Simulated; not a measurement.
# InAgSnAu: random occupations of a lattice

Aim: for InAgSnAu, place the elements on a lattice in several ways and compare the relaxed cells.

All numbers below are computed with an electronic-structure code (DFT PBE, scalar-relativistic, plane waves, PAW).

## Step 1: Starting point

The cell holds 16 atoms (Ag4Au4In4Sn4): a = 7.148 Å, b = 7.148 Å, c = 7.148 Å, α = 90.00°, β = 90.00°, γ = 90.00°.

The sites of an ideal bcc lattice, at a guessed lattice constant, take 4 Au, 4 Ag, 4 Sn, 4 In (sublattices apart by semicolons), with a shake of 0.02 Å. Warren-Cowley parameters of the first shell (negative: unlike neighbours preferred): Ag-Au +0.00, Ag-In +0.00, Ag-Sn +0.00, Au-In +0.00, Au-Sn +0.00, In-Sn +0.00. In a cell this small the draw can fall short of the order aimed at.

Structure file:

```
CELL_PARAMETERS angstrom
7.14787 0.00000 0.00000
0.00000 7.14787 0.00000
0.00000 0.00000 7.14787
ATOMIC_POSITIONS crystal
Ag 0.50439 0.99819 0.00117
Ag 0.25189 0.25217 0.24822
Ag 0.74977 0.24888 0.25397
Ag 0.99980 0.49960 0.50447
In 0.00174 0.00217 0.49802
In 0.25385 0.75169 0.25037
In 0.50320 0.49876 0.50046
In 0.74989 0.75055 0.75088
Sn 0.00018 0.99856 0.99892
Sn 0.99643 0.50404 0.99824
Sn 0.75648 0.25351 0.74999
Sn 0.24908 0.75156 0.75282
Au 0.50046 0.50263 0.99632
Au 0.50223 0.00048 0.50007
Au 0.24911 0.24770 0.74750
Au 0.74967 0.75249 0.24395
```

## Step 2: Relaxation without symmetry, coarse mesh

Cell and atoms move without symmetry, on a coarse mesh with loose thresholds.

input.yaml

```yaml
crystal:
  lattice:
    - [7.14787456, 0.0, 0.0]
    - [0.0, 7.14787456, 0.0]
    - [0.0, 0.0, 7.14787456]
  atoms:
    - { symbol: Ag, position: [0.5043949967, 0.9981919327, 0.0011691162] }
    - { symbol: Ag, position: [0.2518899063, 0.2521722514, 0.248218539] }
    - { symbol: Ag, position: [0.7497687929, 0.248880796, 0.2539654929] }
    - { symbol: Ag, position: [0.9998014359, 0.4995976661, 0.5044698005] }
    - { symbol: In, position: [0.0017449484, 0.0021742408, 0.4980232358] }
    - { symbol: In, position: [0.2538507881, 0.7516873831, 0.2503747848] }
    - { symbol: In, position: [0.5031994069, 0.4987573966, 0.5004577544] }
    - { symbol: In, position: [0.7498850831, 0.7505496797, 0.7508801242] }
    - { symbol: Sn, position: [0.0001820412, 0.9985606438, 0.998919543] }
    - { symbol: Sn, position: [0.9964276547, 0.5040373395, 0.9982366235] }
    - { symbol: Sn, position: [0.7564769409, 0.2535063676, 0.7499946585] }
    - { symbol: Sn, position: [0.2490844212, 0.7515624335, 0.7528196909] }
    - { symbol: Au, position: [0.5004641745, 0.5026294808, 0.996315247] }
    - { symbol: Au, position: [0.5022288325, 0.0004803847, 0.5000730685] }
    - { symbol: Au, position: [0.2491117237, 0.2477026247, 0.7474975975] }
    - { symbol: Au, position: [0.7496723656, 0.7524890894, 0.2439507619] }
  symmetry: { detect: false }
basis:
  ecutwfc: 420
kpoints:
  mp_grid: { grid: [2, 2, 2], shift: [0.5, 0.5, 0.5] }
hamiltonian:
  xc: pbe
scf:
  occupations: { method: gaussian, width: 0.1 }
  lower_state_search: "off"
output:
  forces: true
  stress: true
  eigenvalues: true
relax:
  adjacent_minimum: "off"
  f_tol: 0.04
  max_steps: 50
  cell: { stress_tol: 0.3 }
```

Command:

```sh
$ dft run input.yaml --threads 4 --pin off --max-ram 9216MiB --backend cpu --events-out ev --progress --plain --runs-dir out
```

The log of the run (excerpt; [...] marks lines left out):

```text
Warning: RAYON_NUM_THREADS=4 ignored (pool sized by the plan → 4); use --threads N
[...]
Pseudopotentials: kind: paw
Pseudopotential: Ag, paw, valence charge 19, recommended cutoff 420 eV (normal), Ag.paw
Pseudopotential: In, paw, valence charge 13, recommended cutoff 420 eV (normal), In.paw
Pseudopotential: Sn, paw, valence charge 14, recommended cutoff 420 eV (normal), Sn.paw
Pseudopotential: Au, paw, valence charge 19, recommended cutoff 420 eV (normal), Au.paw
Functional definition: PBE
[...]
Crystal: 16 atoms, lattice volume = 365.200 Å³
Basis set: ecut = 420 eV, 7123 PW (Γ), exchange–correlation on 96×96×96 points (8 copies of the dense FFT grid, shifted against one another)
Bands: 156, of which v1, the nominal top of the filled ones, is band 130 counted from 1 (129 counted from 0)
Symmetry: 1 space group operations
k-points: 4 of 8 (time reversal used)
[...]
SCF iter   1: F=—  HF=-129446.728628 eV  |F-HF|=—  |Δ(HF+E_count)|=         —  Δρ=3.77e-3  dr2=2.10e-1  ethr=1.77e-3  ⟨swp⟩=5.8  Hψ=2322  notcnv=0  defer=11
[...]
relax step   1: F+E_penalty+E_count = -129446.68434247 eV  Δ(F+E_penalty+E_count) = +0.000e0 eV  max|allowed force component| = 1.071e0 eV/Å  Δτ_max = 0.0000 Å  P = -0.961 GPa  Ω = 365.200 Å³  (8 SCF iters, dr2 threshold 1.00e-7 eV, accepted)
[...]
relax step   5: F+E_penalty+E_count = -129448.28766173 eV  Δ(F+E_penalty+E_count) = -2.062e-1 eV  max|allowed force component| = 1.731e-1 eV/Å  Δτ_max = 0.2000 Å  P = -0.242 GPa  Ω = 360.286 Å³  energy of the carried Pulay correction = +1.457e-3 eV  (7 SCF iters, dr2 threshold 1.60e-6 eV, accepted)
[...]
relax step   9: F+E_penalty+E_count = -129448.74933184 eV  Δ(F+E_penalty+E_count) = -2.025e-1 eV  max|allowed force component| = 2.208e-1 eV/Å  Δτ_max = 0.1885 Å  P = -0.700 GPa  Ω = 361.633 Å³  energy of the carried Pulay correction = +1.056e-3 eV  (7 SCF iters, dr2 threshold 1.60e-6 eV, accepted)
[...]
relax step  13: F+E_penalty+E_count = -129449.02623572 eV  Δ(F+E_penalty+E_count) = -4.978e-2 eV  max|allowed force component| = 7.420e-2 eV/Å  Δτ_max = 0.2000 Å  P = +0.156 GPa  Ω = 360.057 Å³  energy of the carried Pulay correction = +1.526e-3 eV  (8 SCF iters, dr2 threshold 7.56e-7 eV, accepted)
[...]
relax step  16: F+E_penalty+E_count = -129449.05368834 eV  Δ(F+E_penalty+E_count) = -1.180e-2 eV  max|allowed force component| = 3.845e-2 eV/Å  Δτ_max = 0.0671 Å  P = -0.121 GPa  Ω = 362.224 Å³  energy of the carried Pulay correction = +8.804e-4 eV  (9 SCF iters, accepted)
[...]
relax step  17: F+E_penalty+E_count = -129449.05320516 eV  Δ(F+E_penalty+E_count) = +4.832e-4 eV  max|allowed force component| = 3.854e-2 eV/Å  Δτ_max = 0.0000 Å  P = -0.121 GPa  Ω = 362.224 Å³  stress off target by 1.70e-1 GPa  SCF on the basis re-selected at this cell (its energy is not [...]
```

## Step 3: The log goes on: elements placed on the bcc lattice at random

The log, continued:

```text
basis re-selected at this cell: Δ(F+E_penalty+E_count) = +4.832e-4 eV, ΔP = +0.000 GPa vs the last step (what re-selecting the basis moved, of the pressure what is left beyond the Pulay correction that the steps carried, after the strain that the cell walked since its last selection, with what the two solves' SCF thresholds leave and, on support functions, any second-order correction that the steps lacked; it is no measure of the basis error at this ecutwfc). The dense FFT grid was sized anew with the basis: this SCF ran on 48×50×48 points, the steps before it on 48×48×48, so part of this shift can come from that change (see relax.cell in the input reference). This SCF's stress stands 1.70e-1 GPa from its target on what of the cell is left free (relax.cell.stress_tol is 3.00e-1 GPa) and its largest allowed force component is 3.85e-2 eV/Å (relax.f_tol is 4.00e-2 eV/Å): within both
SCF converged after 5 iterations
Free energy (F): -129449.053205 eV
Harris-Foulkes:  -129449.053205 eV  (|F-HF|=5.09e-10)
Internal energy: -129449.050343 eV  (E = F + TS)
E sigma→0 (E₀):  -129449.051774 eV
Entropy (-TS):   -0.002862 eV (-0.179 meV/atom)
Fermi energy:    13.478447 eV
--- Per-component energies (eV) ---
  E_band       = -2796.859190
  E_kinetic    = 6237.171391
  E_local      = -28261.898857  (includes V_loc(G=0)·N_el)
  E_nonlocal   = 1948.358455
  E_hartree    = 12907.768355
  E_xc         = -4044.065207
  E_vxc        = -2822.335995  (∫ρ·V_xc dr)
  E_paw        = -87590.535320  (= ΣΔE_a)
  E_vpaw       = -5713.700626  (= ΣTr[D̂ρ^β])
  E_aug_tail   = 0.007054  (compensation charges beyond the density's cutoff)
  E_ewald      = -30645.856214
  E_smearing   = -0.002862  (= −TS)
  E_closure    = 0.000000  (closes the sum)
  Σ components = -129449.053205   (vs F -129449.053205, Δ=0.00e0)
--- Forces (eV/Å), atoms counted from 1 ---
  atom   1  Ag    -0.00028398     0.01070230    -0.00413929
  atom   2  Ag     0.00720810    -0.00281474    -0.00767279
  atom   3  Ag    -0.01368458    -0.01384451     0.00888710
  atom   4  Ag     0.00407185     0.00288822    -0.00963202
  atom   5  In     0.00387827    -0.01140077    -0.02694605
  atom   6  In     0.00724073    -0.00476747     0.00954908
  atom   7  In     0.00390735     0.00463613     0.01593871
  atom   8  In    -0.02968510     0.00107672    -0.00635490
  atom   9  Sn    -0.00139973    -0.01837019     0.01406480
  atom  10  Sn    -0.03147963     0.01616601     0.00710042
  atom  11  Sn    -0.03853590     0.00762529     0.00838584
  atom  12  Sn     0.01231664    -0.00277533    -0.01094155
  atom  13  Au     0.01487506    -0.00109242    -0.01555638
  atom  14  Au     0.01732463     0.01312511    -0.00322822
  atom  15  Au     0.03262571     0.00291940    -0.00109878
  atom  16  Au     0.01162220    -0.00407552     0.02164035
  max |Σ_I F_I| component: 3.68e-6 eV/Å
--- Stress (GPa, compression-positive) ---
       -0.162098       0.016705       0.015680
        0.016705      -0.074200       0.008398
        0.015680       0.008398      -0.126499
  P = ⅓ Tr σ = -0.1209 GPa (-1.209 kbar)
--- Band table (eV) ---
  k-point 0: bands = ["-92.4880", "-92.4101", "-92.3982", "-92.3461", "-79.0429", "-78.9334", "-78.9070", "-78.7455", "-43.9763", "-43.9229", "-43.8821", "-43.8789", "-43.8707", "-43.8537", "-43.8431", "-43.8246", "-43.8184", "-43.8103", "-43.7546", "-43.7433", "-42.5421", "-42.5310", "-42.4916", "-42.4605", "-42.4215", "-42.4063", "-42.3821", "-42.3794", "-42.3503", "-42.2835", "-42.2120", "-42.1792", "-8.4067", "-8.3890", "-8.3738", "-8.3577", "-8.3475", "-8.3347", "-8.3286", "-8.3242", "-8.3215", "-8.3126", "-8.2792", "-8.2717", "-8.2680", "-8.2595", "-8.2550", "-8.2508", "-8.2494", "-8.2436", "-8.2342", "-8.2168", "-1.4893", "-1.4444", "-1.4070", "-1.3930", "-1.3771", "-1.3580", "-1.3301", "-1.3251", "-1.3026", "-1.2932", "-1.2813", "-1.2671", "-1.2502", "-1.2408", "-1.2209", "-1.2147", "-1.1965", "-1.1721", "-1.1610", "-1.1244", "3.8220", "4.8731", "5.2609", "5.4622", "6.0612", "6.5769", "7.0447", "7.1869", "7.5832", "7.6510", "7.7517", "7.8401", "7.9123", "8.0060", "8.0400", "8.0846", "8.1556", "8.2099", "8.2694", "8.2987", "8.3791", "8.4088", "8.4629", "8.4975", "8.5411", "8.6142", "8.6575", "8.7006", "8.7367", "8.8008", "8.8227", "8.9206", "8.9832", "9.0600", "9.1481", "9.1718", "9.2118", "9.2587", "9.2859", "9.4095", "9.4460", "9.4983", "9.5891", "9.6815", "9.7445", "9.8323", "9.8753", "10.2327", "10.4625", "10.7099", "10.8867", "11.3159", "11.5227", "11.7276", "11.9047", "12.2791", "12.5476", "12.7858", "13.7194", "13.8268", "14.2542", "14.5625", "14.8410", "15.0828", "15.2200", "15.4096", "15.8778", "16.1572", "16.3636", "16.6277", "17.0058", "17.3066", "17.5580", "17.8839", "18.0691", "18.2385", "18.6117", "18.9142", "18.9893", "19.2644", "19.5169", "19.6254", "20.0873", "20.3383"]
  k-point 1: bands = ["-92.4880", "-92.4101", "-92.3982", "-92.3461", "-79.0429", "-78.9334", "-78.9070", "-78.7455", "-43.9763", "-43.9229", "-43.8830", "-43.8768", "-43.8718", "-43.8538", "-43.8431", "-43.8248", "-43.8181", "-43.8104", "-43.7546", "-43.7433", "-42.5421", "-42.5310", "-42.4916", "-42.4605", "-42.4215", "-42.4063", "-42.3821", "-42.3794", "-42.3503", "-42.2835", "-42.2120", "-42.1792", "-8.4067", "-8.3890", "-8.3738", "-8.3578", "-8.3475", "-8.3347", "-8.3286", "-8.3242", "-8.3215", "-8.3126", "-8.2791", "-8.2717", "-8.2680", "-8.2594", "-8.2551", "-8.2509", "-8.2494", "-8.2436", "-8.2342", "-8.2167", "-1.4917", "-1.4440", "-1.4047", "-1.3931", "-1.3772", "-1.3584", "-1.3313", "-1.3244", "-1.3018", "-1.2921", "-1.2804", "-1.2675", "-1.2488", "-1.2408", "-1.2219", "-1.2152", "-1.1971", "-1.1723", "-1.1621", "-1.1241", "3.8437", "4.8275", "5.1699", "5.5581", "6.1662", "6.4993", "6.9816", "7.2633", "7.5425", "7.7094", "7.7269", "7.8286", "7.9401", "7.9859", "8.0266", "8.1252", "8.1437", "8.2043", "8.2261", "8.3302", "8.3543", "8.3877", "8.4223", "8.4853", "8.5281", "8.5653", "8.6566", "8.6837", "8.7273", "8.8032", "8.8778", "8.9384", "9.0212", "9.0503", "9.0975", "9.1633", "9.2319", "9.2456", "9.2890", "9.3831", "9.4300", "9.5214", "9.5506", "9.6620", "9.8145", "9.8442", "10.0014", "10.3223", "10.6302", "10.8000", "11.1182", "11.2396", "11.4747", "11.5861", "11.8187", "12.1164", "12.2602", "12.8359", "13.6405", "13.8560", "14.2063", "14.3430", "14.7437", "15.1510", "15.3574", "15.5674", "15.9257", "16.1387", "16.5136", "16.7317", "17.1377", "17.3978", "17.4792", "17.7748", "17.9757", "18.4026", "18.6399", "18.9110", "19.2191", "19.3386", "19.6443", "19.7434", "19.9078", "20.1571"]
  k-point 2: bands = ["-92.4880", "-92.4101", "-92.3982", "-92.3461", "-79.0429", "-78.9334", "-78.9070", "-78.7455", "-43.9763", "-43.9229", "-43.8830", "-43.8768", "-43.8718", "-43.8538", "-43.8431", "-43.8248", "-43.8181", "-43.8104", "-43.7546", "-43.7433", "-42.5421", "-42.5310", "-42.4916", "-42.4605", "-42.4215", "-42.4063", "-42.3821", "-42.3794", "-42.3503", "-42.2835", "-42.2120", "-42.1791", "-8.4068", "-8.3890", "-8.3737", "-8.3580", "-8.3472", "-8.3347", "-8.3285", "-8.3243", "-8.3214", "-8.3126", "-8.2794", "-8.2716", "-8.2680", "-8.2596", "-8.2551", "-8.2509", "-8.2493", "-8.2436", "-8.2343", "-8.2165", "-1.4884", "-1.4440", "-1.4038", "-1.3934", "-1.3763", "-1.3617", "-1.3310", "-1.3240", "-1.3041", "-1.2893", "-1.2807", "-1.2672", "-1.2584", "-1.2410", "-1.2276", "-1.2132", "-1.1916", "-1.1736", "-1.1564", "-1.1232", "3.7424", "4.9008", "5.3664", "5.6934", "5.9982", "6.6916", "6.7704", "7.2267", "7.5051", "7.6342", "7.6960", "7.8863", "7.9166", "7.9449", "8.0650", "8.0859", "8.1314", "8.1846", "8.2286", "8.3004", "8.3451", "8.4038", "8.4548", "8.4780", "8.5534", "8.5915", "8.6442", "8.7032", "8.7667", "8.7932", "8.8700", "8.9382", "8.9666", "9.0041", "9.1073", "9.1578", "9.2053", "9.2375", "9.3288", "9.3944", "9.4695", "9.5117", "9.5465", "9.5998", "9.6731", "9.9036", "9.9729", "10.0385", "10.3303", "10.4157", "10.8674", "11.3933", "11.7814", "12.1127", "12.2697", "12.5404", "12.8172", "13.3257", "13.7944", "14.0482", "14.1722", "14.3116", "14.6565", "14.8937", "15.2258", "15.5854", "15.7696", "16.0283", "16.2119", "16.4695", "16.6730", "16.9242", "17.0793", "17.1623", "17.5238", "17.8501", "18.0555", "18.3167", "18.6949", "19.5537", "19.7284", "20.3476", "20.5040", "20.8593"]
  k-point 3: bands = ["-92.4880", "-92.4101", "-92.3982", "-92.3461", "-79.0429", "-78.9334", "-78.9070", "-78.7455", "-43.9763", "-43.9229", "-43.8821", "-43.8789", "-43.8707", "-43.8537", "-43.8431", "-43.8246", "-43.8184", "-43.8103", "-43.7546", "-43.7433", "-42.5421", "-42.5310", "-42.4916", "-42.4605", "-42.4215", "-42.4063", "-42.3821", "-42.3794", "-42.3503", "-42.2835", "-42.2120", "-42.1792", "-8.4068", "-8.3890", "-8.3737", "-8.3579", "-8.3472", "-8.3347", "-8.3285", "-8.3243", "-8.3214", "-8.3127", "-8.2794", "-8.2716", "-8.2680", "-8.2597", "-8.2551", "-8.2508", "-8.2493", "-8.2437", "-8.2343", "-8.2165", "-1.4906", "-1.4439", "-1.4021", "-1.3930", "-1.3762", "-1.3619", "-1.3320", "-1.3239", "-1.3026", "-1.2886", "-1.2798", "-1.2674", "-1.2576", "-1.2409", "-1.2287", "-1.2132", "-1.1915", "-1.1739", "-1.1577", "-1.1232", "3.8219", "4.8322", "5.1284", "5.6958", "6.2408", "6.6645", "6.7421", "7.0803", "7.5813", "7.6535", "7.7351", "7.8489", "7.9451", "7.9822", "8.0284", "8.0844", "8.1239", "8.2093", "8.2323", "8.2883", "8.3805", "8.4153", "8.4445", "8.4845", "8.5399", "8.5580", "8.6113", "8.6954", "8.7534", "8.8452", "8.8896", "8.9537", "9.0179", "9.0894", "9.1234", "9.1982", "9.2621", "9.2850", "9.3335", "9.3906", "9.4443", "9.5295", "9.5903", "9.6243", "9.6968", "9.8814", "10.0013", "10.1176", "10.3339", "10.8192", "11.0290", "11.1548", "11.5025", "11.6396", "11.9453", "12.2912", "12.6388", "12.9746", "13.6654", "14.1620", "14.3060", "14.5025", "14.6965", "14.8074", "15.0185", "15.5537", "15.8311", "16.1031", "16.3914", "16.5302", "16.8747", "17.2622", "17.6081", "17.8705", "17.9932", "18.1928", "18.8566", "18.9889", "19.1475", "19.2645", "19.4029", "19.5171", "19.9280", "20.3414"]
--- Relaxed structure (16 steps of the walk, 15 accepted, 1 SCFs on fresh bases) ---
  F+E_penalty+E_count = -129449.05320516 eV   max|allowed force component| = 3.854e-2 eV/Å   (the final SCF, on the basis selected at the relaxed cell)
  cell:  # Å, volume = 362.2236 Å³
    - [7.063069053134152, -0.3404564022994353, 0.2766337850066167]
    - [-0.3404564022994353, 7.199214515021388, -0.17311095562726467]
    - [0.2766337850066167, -0.17311095562726467, 7.154241387968541]
  atoms:
    - { symbol: Ag, position: [0.5728989074197749, 0.9602747425753085, -0.02932646281138556] }
    - { symbol: Ag, position: [0.3178508828080451, 0.22127013927015152, 0.14471657417661515] }
    - { symbol: Ag, position: [0.7181173652378158, 0.2009826865127357, 0.29055565156637136] }
    - { symbol: Ag, position: [1.0382378987898153, 0.4555623747949838, 0.47199579863497104] }
    - { symbol: In, position: [0.0524461370201727, 0.057624208860483556, 0.49136144991771236] }
    - { symbol: In, position: [0.2989224125490175, 0.7916408435935116, 0.25044853741780565] }
    - { symbol: In, position: [0.4676003006212674, 0.4687829251801551, 0.4259383799777545] }
    - { symbol: In, position: [0.7724943586598247, 0.7240691376893843, 0.6779508813508033] }
    - { symbol: Sn, position: [-0.010791201376122342, 1.0370740152169684, 0.9859135360584131] }
    - { symbol: Sn, position: [0.915853215937926, 0.5333703578892273, 1.1140625892366989] }
    - { symbol: Sn, position: [0.691182835714621, 0.27079018025674556, 0.7347460683556281] }
    - { symbol: Sn, position: [0.2160256679709521, 0.6779526078123105, 0.7925912031498655] }
    - { symbol: Au, position: [0.5325702735108737, 0.5528316658272464, 0.9924347535813377] }
    - { symbol: Au, position: [0.44703620267731525, -0.04110818513304326, 0.5902683243602903] }
    - { symbol: Au, position: [0.2611251477995353, 0.28698093686091986, 0.7579457606884318] }
    - { symbol: Au, position: [0.7266131072591647, 0.81488107319291, 0.30376299293868364] }
```

Wall time 2.2 min (4 threads of Intel Xeon 6975P-C (Granite Rapids), shared host); peak memory 1.6 GiB.

The steps of the relaxation:

```csv
step,energy from step 1 (eV/cell),largest force component (eV/Å),pressure (GPa),volume (Å³)
1,0.0000,1.0714,-0.96,365.20
2,-0.9276,0.4233,-0.43,358.61
3,-1.2463,0.5376,1.97,350.66
4,-1.3971,0.1202,-0.54,362.30
5,-1.6033,0.1731,-0.24,360.29
6,-1.8096,0.2877,0.39,356.16
7,-1.8581,0.9545,1.46,352.28
8,-1.8625,0.3017,1.33,348.88
9,-2.0650,0.2208,-0.70,361.63
10,-2.2244,0.1165,0.39,357.51
11,-2.2466,0.1365,-0.18,360.41
12,-2.2921,0.1100,0.03,359.78
13,-2.3419,0.0742,0.16,360.06
14,-2.3575,0.1063,0.09,361.25
15x,-2.3099,0.1484,-0.11,363.79
16,-2.3693,0.0385,-0.12,362.22
17,-2.3689,0.0385,-0.12,362.22
```

Step 1 is the start. Step 17 repeats the geometry before on a plane-wave basis chosen anew for that cell, so the energy can jump there without any move; the table keeps such jumps. 1 step was tried and not accepted (marked x).

| input's cell | before | after | change |
| --- | --- | --- | --- |
| a (Å) | 7.148 | 7.077 | -1.0 % |
| b (Å) | 7.148 | 7.209 | +0.9 % |
| c (Å) | 7.148 | 7.162 | +0.2 % |
| α (°) | 90.00 | 92.86 | +2.86° |
| β (°) | 90.00 | 85.48 | -4.52° |
| γ (°) | 90.00 | 95.52 | +5.52° |
| volume (Å³/atom) | 22.82 | 22.64 | -0.8 % |

Largest move: Sn10, 0.99 Å, apart from the change of the cell.

[end of part 1 of 2]
